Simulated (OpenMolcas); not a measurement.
# C, step by step

Aim: a series of 9 runs (ROHF/cc-pVDZ, CASSCF(4,4)/cc-pVDZ, CASPT2(4,4)/cc-pVDZ, CASPT2[IPEA 0](4,4)/cc-pVDZ, SC-NEVPT2(4,4)/cc-pVDZ, PC-NEVPT2(4,4)/cc-pVDZ, MC-PDFT[tPBE](4,4)/cc-pVDZ, MC-PDFT[ftPBE](4,4)/cc-pVDZ, and more) of C. 

The results are computed with OpenMolcas 26.06.

88 further runs of the same task are left out: 88 set aside as unsound or not needed.

## 1. The energy at ROHF/cc-pVDZ (run 1)

The input, step1.inp:

```
* C Hartree-Fock

&GATEWAY
 BasLib=$CurrDir
 Coord
 1
 bohr
 C      0.00000000     0.00000000     0.00000000
 Basis=cc-pVDZ
 Group=NoSym

&SEWARD

&SCF
 UHF
 Spin=3
 PrOrbitals=1 2

&RASSCF
 FileOrb=$Project.UnaOrb
 Spin=3
 Nactel=2 0 0
 Inactive=2
 Ras2=2
 OutOrbitals=Canonical
 OrbListing=Few
```

The basis set cc-pVDZ is read from a file made from the Basis Set Exchange's data (not shown).

On the command line:

```bash
export MOLCAS_MEM=1860
pymolcas step1.inp > step1.log
```

What it wrote:

```text
--- Start Module: gateway ---
[...]
--- Stop Module: gateway /rc=_RC_ALL_IS_WELL_ ---
[...]
      Basis functions           14
[...]
--- Start Module: scf ---
[...]
       Convergence after  19 Iterations
[...]
::    Total SCF energy                                -37.6865444373
[...]
      Total spin, S                                     1.0021033838
[...]
--- Stop Module: scf /rc=_RC_ALL_IS_WELL_ ---
--- Start Module: rasscf ---
[...]
      Number of active orbitals                  2
[...]
      Spin quantum number                      1.0
[...]
      Active orbitals                            2
[...]
      Number of CSFs                             1
[...]
      Number of root(s) required                 1
[...]
      Convergence after  7 iterations
[...]
      printout of CI-coefficients larger than  0.05 for root  1
      energy=     -37.682418
      conf/sym  11     Coeff  Weight
             1  uu   1.00000 1.00000
      Natural orbitals and occupation numbers for root  1
      sym 1:   1.000000   1.000000
      ************************************************************************************************************************
      *                                                    Final results                                                     *
[...]
::    RASSCF root number  1 Total energy:    -37.68241788
[...]
      Total electronic charge=    6.000000
      Total            charge=   -0.000000
[...]
      Dipole Moment (debye):
      Origin of the operator (angstrom)=    0.0000    0.0000    0.0000
                   X= -1.4917E-16               Y=  1.3042E-17               Z= -1.1642E-16           Total=  1.8967E-16
      Quadrupole Moment (debye*angstrom):
[...]
--- Stop Module: rasscf /rc=_RC_ALL_IS_WELL_ ---
[...]
```

It took 3.6 s on 1 thread of Intel Xeon Platinum 8259CL at 2.50GHz (Skylake/Cascade Lake), shared host; peak memory 0.37 GiB.

## 2. The C atom: a single-point energy at CASSCF(4,4)/cc-pVDZ (run 2)

The input, step2.input:

```
&GATEWAY
BasLib
$CurrDir
Coord
1
bohr
C      0.00000000     0.00000000     0.00000000
Basis
cc-pVDZ
Group
NoSym
&SEWARD
&RASSCF
FileOrb
$CurrDir/step1.RasOrb
Spin
3
Nactel
4 0 0
Inactive
1
Ras2
4
OrbListing
Few
OrbAppear
Compact
```

The basis set cc-pVDZ is read from a file made from the Basis Set Exchange's data (not shown).

Run the same way, it converges to -37.70109 Eh (log not shown).

Runs 3 to 5 aren't shown in full; the table further down has their settings and results.

## 3. The C atom: the energy at PC-NEVPT2(4,4)/cc-pVDZ (run 6)

The input, step6.input:

```
&GATEWAY
  BASLIB=$CurrDir
  COORD
  1
  bohr
  C      0.00000000     0.00000000     0.00000000
  BASIS=cc-pVDZ
  GROUP=NoSym

&SEWARD

&RASSCF
  FILEORB=$CurrDir/step2.RasOrb
  SPIN=3
  NACTEL=4 0 0
  INACTIVE=1
  RAS2=4
  ORBLISTING=Few
  ORBAPPEAR=Compact

&CASPT2
  PC-NEVPT2
  FROZEN=1
```

The basis set cc-pVDZ is read from a file made from the Basis Set Exchange's data (not shown).

Run the same way, it converges to -37.74665 Eh (log not shown).

Runs 7 to 8 aren't shown in full; the table further down has their settings and results.

## 4. The C atom: the energy at MRCI(4,4)/cc-pVDZ (run 9)

The input, step9.input:

```
* C MRCI
&gateway
baslib = $CurrDir
coord
1
bohr
C      0.00000000     0.00000000     0.00000000
basis = cc-pVDZ
group = NoSym
&seward
&rasscf
fileorb = $CurrDir/step2.RasOrb
spin = 3
nactel = 4 0 0
inactive = 1
ras2 = 4
orblisting = Few
orbappear = Compact
&motra
lumorb
frozen = 1
&guga
electrons = 4
spin = 3
inactive = 0
active = 4
ciall = 1
&mrci
sdci
```

The basis set cc-pVDZ is read from a file made from the Basis Set Exchange's data (not shown).

On the command line:

```bash
export MOLCAS_MEM=1860
pymolcas step9.input > step9.log
```

What it wrote:

```text
--- Start Module: gateway ---
[...]
--- Stop Module: gateway /rc=_RC_ALL_IS_WELL_ ---
[...]
      Basis functions           14
[...]
      Number of active orbitals                  4
[...]
      Spin quantum number                      1.0
[...]
      Active orbitals                            4
[...]
      Number of CSFs                            15
[...]
      Number of root(s) required                 1
[...]
      Convergence after  4 iterations
[...]
      printout of CI-coefficients larger than  0.05 for root  1
      energy=     -37.701087
      conf/sym  1111     Coeff  Weight
             1  2uu0  -0.98864 0.97741
            15  0uu2   0.15031 0.02259
      Natural orbitals and occupation numbers for root  1
      sym 1:   1.954816   1.000000   1.000000   0.045184
      ************************************************************************************************************************
      *                                                    Final results                                                     *
[...]
::    RASSCF root number  1 Total energy:    -37.70108663
[...]
      Dipole Moment (debye):
      Origin of the operator (angstrom)=    0.0000    0.0000    0.0000
                   X= -1.4852E-16               Y=  1.6231E-17               Z= -1.1534E-16           Total=  1.8875E-16
      Quadrupole Moment (debye*angstrom):
[...]
--- Start Module: guga ---
[...]
--- Start Module: mrci ---
[...]
       (But an ACPF correction will be computed)
       USE THE DEFAULT ACPF G-VALUE GFAC=  0.50000000000000000
[...]
                      CI ENERGY:   -37.76032724
[...]
                ACPF CORRECTION:    -0.00088561
[...]
      Total electronic charge=    6.000000
      Total            charge=    0.000000
[...]
     ACPF CORRECTION:     -0.00088561
[...]
  CI State   1     Total energy:    -37.76032724     QDav:     -0.00179810     QACPF:     -0.00088561
[...]
```

It took 2.4 s on 1 thread of Intel Xeon Platinum 8259CL at 2.50GHz (Skylake/Cascade Lake), shared host; peak memory 0.37 GiB.

## 5. The series

| run | level | active rule | inactive | energy (Eh) | dipole moment (D) of the reference | wall time |
| --- | --- | --- | --- | --- | --- | --- |
| 1 | ROHF/cc-pVDZ | – | – | -37.682418 | 0.00 | 3.6 s |
| 2 | CASSCF(4,4)/cc-pVDZ | full valence | 1 | -37.701087 | 0.00 | 2.5 s |
| 3 | CASPT2(4,4)/cc-pVDZ | full valence | 1 | -37.747404 | 0.00 | 2.4 s |
| 4 | CASPT2[IPEA 0](4,4)/cc-pVDZ | full valence | 1 | -37.752602 | 0.00 | 2.6 s |
| 5 | SC-NEVPT2(4,4)/cc-pVDZ | full valence | 1 | -37.746556 | 0.00 | 2.4 s |
| 6 | PC-NEVPT2(4,4)/cc-pVDZ | full valence | 1 | -37.746648 | 0.00 | 2.5 s |
| 7 | MC-PDFT[tPBE](4,4)/cc-pVDZ | full valence | 1 | -37.788349 | 0.00 | 2.4 s |
| 8 | MC-PDFT[ftPBE](4,4)/cc-pVDZ | full valence | 1 | -37.799769 | 0.00 | 2.5 s |
| 9 | MRCI(4,4)/cc-pVDZ | full valence | 1 | -37.760327 | 0.00 | 2.4 s |

## 6. Outcome

| quantity | value |
| --- | --- |
| C atom, run 9: total energy | -37.76033 Eh |
| C atom, run 9: dipole moment (CASSCF density) | 0.00 D |

What this shows: Below the ROHF energy at the same shape and in the same basis (cc-pVDZ): CASSCF(4,4) -18.7 mEh; CASPT2(4,4) -65.0 mEh; CASPT2[IPEA 0](4,4) -70.2 mEh; SC-NEVPT2(4,4) -64.1 mEh; PC-NEVPT2(4,4) -64.2 mEh; MRCI(4,4) -77.9 mEh. Active-space methods hold only the correlation inside their space unless a perturbation or CI step follows. All runs together took 23 s, the longest 3.6 s.
